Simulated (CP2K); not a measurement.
# A workflow on PbO (SMILES [O][Pb])

Aim: a series of 8 runs (PBE/DZVP-MOLOPT-SR-GTH, UPBE/DZVP-MOLOPT-SR-GTH) of OPb. The setting varied is the vacuum round the molecule. 

The calculation is run with CP2K 2026.2.

6 further runs of the same task are left out: 1 that didn't finish, 5 set aside as unsound or not needed.

### 1 The structure to begin with

PbO has 2 atoms, charge 0, and is taken as a singlet. As SMILES, `[O][Pb]`. The bond length is the measured one.

Bond lengths: O1–Pb2 1.922 Å.

### 2 Energy and forces at PBE/DZVP-MOLOPT-SR-GTH (core potential) (run 1)

Input file mol.inp:

```
&GLOBAL
    PROJECT mol
    RUN_TYPE ENERGY_FORCE
    PRINT_LEVEL MEDIUM
&END

&FORCE_EVAL
    METHOD Quickstep
    &DFT
        BASIS_SET_FILE_NAME BASIS_MOLOPT
        POTENTIAL_FILE_NAME GTH_POTENTIALS
        &QS
            METHOD GPW
            EPS_DEFAULT 1.0E-10
        &END
        &MGRID
            CUTOFF 400
            REL_CUTOFF 50
            NGRIDS 4
        &END
        # isolated system
        &POISSON
            PERIODIC NONE
            POISSON_SOLVER MULTIPOLE
        &END
        &SCF
            SCF_GUESS ATOMIC
            EPS_SCF 1.0E-06
            MAX_SCF 40
            &OT
                MINIMIZER DIIS
                PRECONDITIONER FULL_SINGLE_INVERSE
            &END
            &OUTER_SCF
                EPS_SCF 1.0E-06
                MAX_SCF 10
            &END
        &END
        # exchange and correlation
        &XC
            &XC_FUNCTIONAL PBE
            &END
        &END
        &PRINT
            &MOMENTS
                PERIODIC F
                REFERENCE COM
                MAX_MOMENT 1
            &END
            &MO_CUBES
                NLUMO 1
                NHOMO -1
                WRITE_CUBE F
            &END
            &HIRSHFELD OFF
            &END
        &END
    &END
    # atoms, cell and kinds
    &SUBSYS
        &CELL
            ABC 6 6 7.9
            PERIODIC NONE
        &END
        &COORD
            O      3.000000     3.000000     2.989094
            Pb     3.000000     3.000000     4.910906
        &END
        &KIND O
            BASIS_SET DZVP-MOLOPT-SR-GTH-q6
            POTENTIAL GTH-PBE-q6
        &END
        &KIND Pb
            BASIS_SET DZVP-MOLOPT-SR-GTH-q4
            POTENTIAL GTH-PBE-q4
        &END
    &END
    &PRINT
        &FORCES ON
        &END
    &END
&END
```

Started as:

```console
OMP_NUM_THREADS=2 cp2k.psmp -i mol.inp > mol.out 2>&1
```

Standard output, cut to the lines that bear on the results:

```text
CP2K| version string:                                       CP2K version 2026.2
[...]
 GLOBAL| Method name                                                        CP2K
[...]
 GLOBAL| Run type                                                   ENERGY_FORCE
[...]
 DFT| Spin restricted Kohn-Sham (RKS) calculation                            RKS
 DFT| Multiplicity                                                             1
[...]
 DFT| Charge                                                                   0
[...]
 FUNCTIONAL| PBE:
 QS| Method:                                                                 GPW
[...]
 QS| Density cutoff [a.u.]:                                                200.0
[...]
 QS| Relative density cutoff [a.u.]:                                        25.0
[...]
                             - Atoms:                                          2
[...]
                             - Spherical basis functions:                     26
[...]
 Number of electrons:                                                         10
[...]
     1 OT DIIS     0.80E-01    0.3     0.21334499       -18.9741130695 -1.90E+01
[...]
    28 OT DIIS     0.80E-01    0.3     0.00000100       -19.5167017463 -4.24E-11
  *** SCF run converged in    28 steps ***
[...]
  Overlap energy of the core charge distribution:               0.00000030064482
  Self energy of the core charge distribution:                -48.83554581322082
  Core Hamiltonian energy:                                     13.05639043021578
  Hartree energy:                                              20.65435518126187
  Exchange-correlation energy:                                 -4.39190184520685
  Total energy:                                               -19.51670174630519
[...]
                     Mulliken Population Analysis
 #  Atom  Element  Kind  Atomic population                           Net charge
       1     O        1          6.595255                             -0.595255
       2     Pb       2          3.404745                              0.595255
 # Total charge                             10.000000                  0.000000
[...]
  Dipole moment [Debye]
    X= -0.7434119E-05 Y=  0.4127232E-05 Z=  0.4602119E+01  Total=      4.6021192
[...]
 HOMO - LUMO gap [eV] :    3.200284
[...]
 ENERGY| Total FORCE_EVAL ( QS ) energy [hartree]            -19.516701746323022
 FORCES| Atomic forces [hartree/bohr]
 FORCES|   Atom     x               y               z               |f|
 FORCES|      1 -2.42685120E-07  1.17877814E-07 -1.48493888E-03   1.48493890E-03
 FORCES|      2  2.47162395E-07 -1.18829647E-07 -1.42391075E-04   1.42391339E-04
 FORCES| Sum     4.47727538E-09 -9.51833504E-10 -1.62732995E-03
 FORCES| Total atomic force                                       1.62732995E-03
[...]
```

Run time: 10 s. Hardware: 2 threads of Intel Xeon Platinum 8488C (Sapphire Rapids), shared host; peak memory 0.39 GiB.

### 3 The triplet: energy and gradient at UPBE/DZVP-MOLOPT-SR-GTH (core potential) (run 2)

Input file molecule.inp:

```
&GLOBAL
  PROJECT molecule
  RUN_TYPE ENERGY_FORCE
  PRINT_LEVEL MEDIUM
&END GLOBAL

&FORCE_EVAL
  METHOD QS
  &DFT
    BASIS_SET_FILE_NAME BASIS_MOLOPT
    POTENTIAL_FILE_NAME GTH_POTENTIALS
    MULTIPLICITY 3
    UKS T
    &QS
      METHOD GPW
      EPS_DEFAULT 1.0E-10
    &END QS
    ! plane-wave cutoff in Ry
    &MGRID
      CUTOFF 400
      REL_CUTOFF 50
      NGRIDS 4
    &END MGRID
    &POISSON
      PERIODIC NONE
      POISSON_SOLVER MULTIPOLE
    &END POISSON
    ! self-consistent field
    &SCF
      SCF_GUESS ATOMIC
      EPS_SCF 1.0E-06
      MAX_SCF 50
      &OT
        MINIMIZER DIIS
        PRECONDITIONER FULL_SINGLE_INVERSE
      &END OT
      &OUTER_SCF
        EPS_SCF 1.0E-06
        MAX_SCF 10
      &END OUTER_SCF
    &END SCF
    &XC
      &XC_FUNCTIONAL PBE
      &END XC_FUNCTIONAL
    &END XC
    ! extra output
    &PRINT
      &MOMENTS
        PERIODIC F
        REFERENCE COM
        MAX_MOMENT 1
      &END MOMENTS
      &MO_CUBES
        NLUMO 5
        NHOMO -1
        WRITE_CUBE F
      &END MO_CUBES
      &HIRSHFELD OFF
      &END HIRSHFELD
    &END PRINT
  &END DFT
  &SUBSYS
    &CELL
      ABC 6 6 7.9
      PERIODIC NONE
    &END CELL
    &COORD
      O      3.000000     3.000000     2.989094
      Pb     3.000000     3.000000     4.910906
    &END COORD
    &KIND O
      BASIS_SET DZVP-MOLOPT-SR-GTH-q6
      POTENTIAL GTH-PBE-q6
    &END KIND
    &KIND Pb
      BASIS_SET DZVP-MOLOPT-SR-GTH-q4
      POTENTIAL GTH-PBE-q4
    &END KIND
  &END SUBSYS
  &PRINT
    &FORCES ON
    &END FORCES
  &END PRINT
&END FORCE_EVAL
```

Started as:

```console
OMP_NUM_THREADS=2 cp2k.psmp molecule.inp > molecule.out
```

Standard output, cut to the lines that bear on the results:

```text
CP2K| version string:                                       CP2K version 2026.2
[...]
 GLOBAL| Method name                                                        CP2K
[...]
 GLOBAL| Run type                                                   ENERGY_FORCE
[...]
 DFT| Spin unrestricted (spin-polarized) Kohn-Sham calculation               UKS
 DFT| Multiplicity                                                             3
[...]
 DFT| Charge                                                                   0
[...]
 FUNCTIONAL| PBE:
 QS| Method:                                                                 GPW
[...]
 QS| Density cutoff [a.u.]:                                                200.0
[...]
 QS| Relative density cutoff [a.u.]:                                        25.0
[...]
                             - Atoms:                                          2
[...]
                             - Spherical basis functions:                     26
[...]
 Number of electrons:                                                          6
[...]
     1 OT DIIS     0.80E-01    0.4     0.12530690       -18.9873195990 -1.90E+01
[...]
    40 OT DIIS     0.80E-01    0.4     0.00000094       -19.4208350638 -1.94E-10
  *** SCF run converged in    40 steps ***
[...]
  Overlap energy of the core charge distribution:               0.00000030064482
  Self energy of the core charge distribution:                -48.83554581322082
  Core Hamiltonian energy:                                     13.26443026997756
  Hartree energy:                                              20.57200614077613
  Exchange-correlation energy:                                 -4.42172596198835
  Total energy:                                               -19.42083506381066
[...]
  Dipole moment [Debye]
    X=  0.3994828E-04 Y=  0.4028594E-04 Z=  0.1813430E+01  Total=      1.8134302
[...]
 HOMO - LUMO gap [eV] :    1.030403
[...]
 ENERGY| Total FORCE_EVAL ( QS ) energy [hartree]            -19.420835063943663
 FORCES| Atomic forces [hartree/bohr]
 FORCES|   Atom     x               y               z               |f|
 FORCES|      1 -1.23790748E-07 -2.72635403E-07 -1.03527111E-01   1.03527111E-01
 FORCES|      2  1.23984768E-07  2.72721157E-07  9.96639317E-02   9.96639317E-02
 FORCES| Sum     1.94019553E-10  8.57542913E-11 -3.86317920E-03
 FORCES| Total atomic force                                       3.86317920E-03
[...]
```

Wall time 53 s (2 threads of Intel Xeon Platinum 8488C (Sapphire Rapids), shared host); peak memory 0.45 GiB.

Runs 3 to 6 aren't shown in full; the table further down has their settings and results.

### 4 Energy and gradient at PBE/DZVP-MOLOPT-SR-GTH (core potential) (run 7)

Input file gas.inp:

```
&global
 project_name gas
 run_type ENERGY_FORCE
 print_level MEDIUM
&end
&force_eval
 method Quickstep
 &dft
  basis_set_file_name BASIS_MOLOPT
  potential_file_name GTH_POTENTIALS
  charge 0
  multiplicity 1
  &qs
   method GPW
   eps_default 1.0E-10
  &end
  &mgrid
   cutoff 400
   rel_cutoff 50
   ngrids 4
  &end
  &poisson
   periodic NONE
   poisson_solver MULTIPOLE
  &end
  &scf
   scf_guess ATOMIC
   eps_scf 1.0E-06
   max_scf 40
   &ot ON
    minimizer DIIS
    preconditioner FULL_SINGLE_INVERSE
   &end
   &outer_scf
    eps_scf 1.0E-06
    max_scf 10
   &end
  &end
  &xc
   &xc_functional PBE
   &end
  &end
  &print
   &moments
    periodic F
    reference COM
    max_moment 1
   &end
   &mo_cubes
    nlumo 1
    nhomo -1
    write_cube F
   &end
   &hirshfeld OFF
   &end
  &end
 &end
 &subsys
  &cell
   abc [angstrom] 12 12 13.9
   periodic NONE
  &end
  &coord
   O      6.000000     6.000000     5.989094
   Pb     6.000000     6.000000     7.910906
  &end
  &kind O
   basis_set DZVP-MOLOPT-SR-GTH-q6
   potential GTH-PBE-q6
  &end
  &kind Pb
   basis_set DZVP-MOLOPT-SR-GTH-q4
   potential GTH-PBE-q4
  &end
 &end
 &print
  &forces ON
  &end
 &end
&end
```

Started as:

```console
OMP_NUM_THREADS=2 cp2k.psmp -i gas.inp > gas.out 2>&1
```

Standard output, cut to the lines that bear on the results:

```text
CP2K| version string:                                       CP2K version 2026.2
[...]
 GLOBAL| Method name                                                        CP2K
[...]
 GLOBAL| Run type                                                   ENERGY_FORCE
[...]
 DFT| Spin restricted Kohn-Sham (RKS) calculation                            RKS
 DFT| Multiplicity                                                             1
[...]
 DFT| Charge                                                                   0
[...]
 FUNCTIONAL| PBE:
 QS| Method:                                                                 GPW
[...]
 QS| Density cutoff [a.u.]:                                                200.0
[...]
 QS| Relative density cutoff [a.u.]:                                        25.0
[...]
                             - Atoms:                                          2
[...]
                             - Spherical basis functions:                     26
[...]
 Number of electrons:                                                         10
[...]
     1 OT DIIS     0.80E-01    2.3     0.21614340       -18.9711338401 -1.90E+01
[...]
    27 OT DIIS     0.80E-01    2.5     0.00000099       -19.5184192020 -2.42E-11
  *** SCF run converged in    27 steps ***
[...]
  Overlap energy of the core charge distribution:               0.00000030064482
  Self energy of the core charge distribution:                -48.83554581322082
  Core Hamiltonian energy:                                     13.05602206963502
  Hartree energy:                                              20.65448508244496
  Exchange-correlation energy:                                 -4.39338084147114
  Total energy:                                               -19.51841920196715
[...]
  Dipole moment [Debye]
    X=  0.6896687E-05 Y= -0.1329840E-05 Z=  0.4603510E+01  Total=      4.6035097
[...]
 HOMO - LUMO gap [eV] :    3.237546
[...]
 ENERGY| Total FORCE_EVAL ( QS ) energy [hartree]            -19.518419201985548
 FORCES| Atomic forces [hartree/bohr]
 FORCES|   Atom     x               y               z               |f|
 FORCES|      1  2.50923555E-07 -1.00032910E-07  5.25875547E-04   5.25875616E-04
 FORCES|      2 -2.51895600E-07  1.00704020E-07  3.47685925E-04   3.47686031E-04
 FORCES| Sum    -9.72044509E-10  6.71109555E-10  8.73561472E-04
 FORCES| Total atomic force                                       8.73561472E-04
[...]
```

Run time: 78 s. Hardware: 2 threads of Intel Xeon Platinum 8488C (Sapphire Rapids), shared host; peak memory 1.7 GiB.

### 5 The triplet: energy and gradient at UPBE/DZVP-MOLOPT-SR-GTH (core potential) (run 8)

Input file gas.inp:

```
&GLOBAL
  PROJECT gas
  RUN_TYPE ENERGY_FORCE
  PRINT_LEVEL MEDIUM
&END GLOBAL
&FORCE_EVAL
  METHOD QUICKSTEP
  &DFT
    BASIS_SET_FILE_NAME BASIS_MOLOPT
    POTENTIAL_FILE_NAME GTH_POTENTIALS
    MULTIPLICITY 3
    UKS T
    # Quickstep
    &QS
      METHOD GPW
      EPS_DEFAULT 1.0E-10
    &END QS
    # real-space grids
    &MGRID
      CUTOFF 400
      REL_CUTOFF 50
      NGRIDS 4
    &END MGRID
    &POISSON
      PERIODIC NONE
      POISSON_SOLVER MULTIPOLE
    &END POISSON
    &SCF
      SCF_GUESS ATOMIC
      EPS_SCF 1.0E-06
      MAX_SCF 50
      &OT
        MINIMIZER DIIS
        PRECONDITIONER FULL_SINGLE_INVERSE
      &END OT
      &OUTER_SCF
        EPS_SCF 1.0E-06
        MAX_SCF 10
      &END OUTER_SCF
    &END SCF
    &XC
      &XC_FUNCTIONAL PBE
      &END XC_FUNCTIONAL
    &END XC
    # extra output
    &PRINT
      &MOMENTS
        PERIODIC F
        REFERENCE COM
        MAX_MOMENT 1
      &END MOMENTS
      &MO_CUBES
        NLUMO 5
        NHOMO -1
        WRITE_CUBE F
      &END MO_CUBES
      &HIRSHFELD OFF
      &END HIRSHFELD
    &END PRINT
  &END DFT
  # structure
  &SUBSYS
    &CELL
      ABC 12 12 13.9
      PERIODIC NONE
    &END CELL
    &COORD
      O      6.000000     6.000000     5.989094
      Pb     6.000000     6.000000     7.910906
    &END COORD
    &KIND O
      BASIS_SET DZVP-MOLOPT-SR-GTH-q6
      POTENTIAL GTH-PBE-q6
    &END KIND
    &KIND Pb
      BASIS_SET DZVP-MOLOPT-SR-GTH-q4
      POTENTIAL GTH-PBE-q4
    &END KIND
  &END SUBSYS
  &PRINT
    &FORCES ON
    &END FORCES
  &END PRINT
&END FORCE_EVAL
```

Started as:

```console
OMP_NUM_THREADS=2 cp2k.psmp -i gas.inp > gas.out 2>&1
```

Standard output, cut to the lines that bear on the results:

```text
CP2K| version string:                                       CP2K version 2026.2
[...]
 GLOBAL| Method name                                                        CP2K
[...]
 GLOBAL| Run type                                                   ENERGY_FORCE
[...]
 DFT| Spin unrestricted (spin-polarized) Kohn-Sham calculation               UKS
 DFT| Multiplicity                                                             3
[...]
 DFT| Charge                                                                   0
[...]
 FUNCTIONAL| PBE:
 QS| Method:                                                                 GPW
[...]
 QS| Density cutoff [a.u.]:                                                200.0
[...]
 QS| Relative density cutoff [a.u.]:                                        25.0
[...]
                             - Atoms:                                          2
[...]
                             - Spherical basis functions:                     26
[...]
 Number of electrons:                                                          6
[...]
     1 OT DIIS     0.80E-01    4.3     0.12575036       -18.9830595032 -1.90E+01
[...]
    37 OT DIIS     0.80E-01    4.3     0.00000095       -19.4206739643 -2.29E-11
  *** SCF run converged in    37 steps ***
[...]
  Overlap energy of the core charge distribution:               0.00000030064482
  Self energy of the core charge distribution:                -48.83554581322082
  Core Hamiltonian energy:                                     13.26591656251517
  Hartree energy:                                              20.57114728477361
  Exchange-correlation energy:                                 -4.42219229905270
  Total energy:                                               -19.42067396433993
[...]
  Dipole moment [Debye]
    X= -0.5898798E-04 Y= -0.5643458E-04 Z=  0.1772673E+01  Total=      1.7726732
[...]
 HOMO - LUMO gap [eV] :    1.034629
[...]
 ENERGY| Total FORCE_EVAL ( QS ) energy [hartree]            -19.420673972937990
 FORCES| Atomic forces [hartree/bohr]
 FORCES|   Atom     x               y               z               |f|
 FORCES|      1  1.72442005E-07  2.32553809E-07 -9.83728377E-02   9.83728377E-02
 FORCES|      2 -1.86703703E-07 -2.42501486E-07  9.99618084E-02   9.99618084E-02
 FORCES| Sum    -1.42616976E-08 -9.94767733E-09  1.58897069E-03
 FORCES| Total atomic force                                       1.58897069E-03
[...]
```

Run time: 15 min. Hardware: 2 threads of Intel Xeon Platinum 8488C (Sapphire Rapids), shared host; peak memory 2.1 GiB.

### 6 The series

```
run                                     level  vacuum round the molecule  iteration cap  partner  energy (Eh)  dipole moment (D)  HOMO energy (eV)  wall time
  1   PBE/DZVP-MOLOPT-SR-GTH (core potential)                          3             40     base   -19.516702               4.60             -5.86       10 s
  2  UPBE/DZVP-MOLOPT-SR-GTH (core potential)                          3             50  triplet   -19.420835               1.81             -3.32       53 s
  3   PBE/DZVP-MOLOPT-SR-GTH (core potential)                        3.5             40     base   -19.517422               4.60             -5.92       14 s
  4  UPBE/DZVP-MOLOPT-SR-GTH (core potential)                        3.5             50  triplet   -19.420562               1.79             -3.38       97 s
  5   PBE/DZVP-MOLOPT-SR-GTH (core potential)                        4.5             40     base   -19.518026               4.60             -5.99       41 s
  6  UPBE/DZVP-MOLOPT-SR-GTH (core potential)                        4.5             50  triplet   -19.420535               1.77             -3.46    6.2 min
  7   PBE/DZVP-MOLOPT-SR-GTH (core potential)                          6             40     base   -19.518419               4.60             -6.03       78 s
  8  UPBE/DZVP-MOLOPT-SR-GTH (core potential)                          6             50  triplet   -19.420674               1.77             -3.51     15 min
```

Convergence of the total energy of singlet PbO with the vacuum round the molecule, against the last point:

```
vacuum round the molecule  from the last (mEh)  wall time
                      3 Å               +1.717       10 s
                    3.5 Å               +0.997       14 s
                    4.5 Å               +0.393       41 s
                      6 Å               +0.000       78 s
```

Convergence of the HOMO energy of singlet PbO with the vacuum round the molecule, against the last point:

```
vacuum round the molecule  from the last (eV)  wall time
                      3 Å             +0.1604       10 s
                    3.5 Å             +0.1005       14 s
                    4.5 Å             +0.0374       41 s
                      6 Å             +0.0000       78 s
```

### 7 Outcome

| quantity | value |
| --- | --- |
| triplet, run 8: total energy | -19.42067 Eh |
| triplet, run 8: dipole moment | 1.77 D |
| triplet, run 8: HOMO energy (highest over α and β) | -3.51 eV |
| triplet, run 8: ⟨S²⟩ | 2.005 |
| triplet, run 8: largest force on an atom | 5.140 eV/Å |
| vertical energy of the triplet above the singlet (run 1, vacuum round the molecule 3) | 2.609 eV |
| vertical energy of the triplet above the singlet (run 3, vacuum round the molecule 3.5) | 2.636 eV |
| vertical energy of the triplet above the singlet (run 5, vacuum round the molecule 4.5) | 2.653 eV |
| vertical energy of the triplet above the singlet (run 7, vacuum round the molecule 6) | 2.660 eV |

For the total energy of singlet PbO to stay within 1 mEh of the last point, 3.5 Å is the first point of the series from which all later ones do (14 s against 78 s). For the HOMO energy of singlet PbO to stay within 0.1 eV of the last point, 4.5 Å is the first point of the series from which all later ones do (41 s against 78 s). Over the runs the total energy spans 2.664 eV. All runs together took 26 min, the longest 15 min.
